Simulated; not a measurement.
**Ge₂O+ (doublet): from Hartree-Fock to the top rungs, cc-pVDZ**

The task here is to estimate one member of a computed series from the others.

Computed with an electronic-structure code, Gaussian basis. Level: cc-pVDZ, core rule «outside noble gas», up to 29 orbitals frozen.

To be run: UHF; CCSD(T) on ROHF; CCSD(T) on UHF; BCCD(T) on ROHF; CISD as a restricted active space (open shells left free, so some higher excitations enter); CCSDT(Q) on ROHF; CCSDT(Q) on UHF; CASSCF and MRCISD+Q, 11 electrons in 11 orbitals; CASSCF and NEVPT2, 11 electrons in 11 orbitals.

31 further runs of the same task are left out: 22 that didn't finish, 9 set aside as unsound or not needed. Runs told in other sessions of the task aren't counted.

**What is computed**

The geometry is a PBE0/def2-TZVP stationary point (not a proven minimum) of the parent state, kept for this charge and spin. No spin-orbit coupling is included. The filled d shell of Ge may be among the frozen orbitals whatever the setting's name suggests.

3 atoms, charge 1, spin multiplicity 2.

Atoms are counted from 1 here; the program's logs count them from 0.

Bond lengths: Ge1–Ge2 2.384 Å, Ge2–O3 1.628 Å. Angles: Ge1–Ge2–O3 180.0°.

The first run:

in.yaml

```yaml
crystal:
  periodic: [false, false, false]
  atoms:
    - {symbol: Ge, position_ang: [0.000000, 0.000000, 2.131984]}
    - {symbol: Ge, position_ang: [0.000000, 0.000000, -0.251757]}
    - {symbol: O, position_ang: [0.000000, 0.000000, -1.880227]}
basis:
  gaussian: {orbitals: cc-pVDZ}
total_charge: 1
magnetization: {spin_polarized: true, initial_magnetization: 1}
hamiltonian: {xc: hf}
output: {orbitals: {seedname: orbitals}}
```

The run is started by

```
$ dft run in.yaml --threads 1 --pin off --events-out ev --progress --plain --max-ram 2393MiB
```

Among the steps run: UHF; CCSD(T) on ROHF; CCSD(T) on UHF; BCCD(T) on ROHF; CISD as a restricted active space (open shells left free, so some higher excitations enter); CCSDT(Q) on ROHF; CCSDT(Q) on UHF; CASSCF and MRCISD+Q, 11 electrons in 11 orbitals; CASSCF and NEVPT2, 11 electrons in 11 orbitals.

One table of the session follows, with a row left open; its other results are not shown here.

```
          method  from RCCSDT(Q) (kJ/mol)
            ROHF                   +973.6
             UHF                   +935.4
            RMP2                    +74.3
            UMP2                   +222.2
           RCCSD                    +59.4
           UCCSD                    +58.5
        RCCSD(T)                     +6.0
        UCCSD(T)                    +15.7
         BCCD(T)                     +5.0
          RCCSDT                     +2.7
          UCCSDT                        ?
       RCCSDT(Q)                        0
       UCCSDT(Q)                    -11.3
  CASSCF valence                   +517.5
  NEVPT2 valence                   +103.6
  MRCISD valence                    +43.5
MRCISD+Q valence                     +8.5
```

Estimate the missing values for UCCSDT.

The run gave: from RCCSDT(Q) (kJ/mol): +2.1. In the column «from RCCSDT(Q) (kJ/mol)» it lies between RCCSDT(Q) (0) and RCCSDT (+2.7).

Not comparable, so not listed: CISD as a restricted active space (open shells left free, so some higher excitations enter) (they don't share determinant, frozen orbitals or solution with the rows shown, or repeat one).

Caveats from the session: The determinant of HF (⟨S²⟩ 1.48) is far from a pure spin state, so its energy mixes those of several spin states; that is harmless only where they are near-degenerate. The determinant of CCSD(T) (⟨S²⟩ 1.43) is far from a pure spin state, so its energy mixes those of several spin states; high orders of coupled cluster remove much of that, low ones don't. The determinant of CCSDT(Q) (⟨S²⟩ 1.43) is far from a pure spin state, so its energy mixes those of several spin states; high orders of coupled cluster remove much of that, low ones don't. The program flags UCCSD(T) as in doubt, so read those rows with care; the flags are large difference, large orbital response. Warnings: spin contamination; coupled cluster took another determinant than the lowest; large T1 diagnostic. Restricted and unrestricted rows rest on different reference determinants; a gap between their highest levels can come from leftover correlation error, from unlike frozen cores or from another state. Warnings in the runs' records: large orbital response.

Run times: 9 timed runs behind this (inputs of 3 atoms) took 16 s to 3.4 min of wall time each (median 58 s), on one thread of Arm Neoverse V1. Among them: BCCD(T)/cc-pVDZ, 58 s; CCSD(T)/cc-pVDZ (2 runs), 59 s to 1.9 min each; CCSDT(Q)/cc-pVDZ (2 runs), 2 to 3.4 min each. This isn't a like-for-like benchmark. The hosts were shared, and the program was a development build.
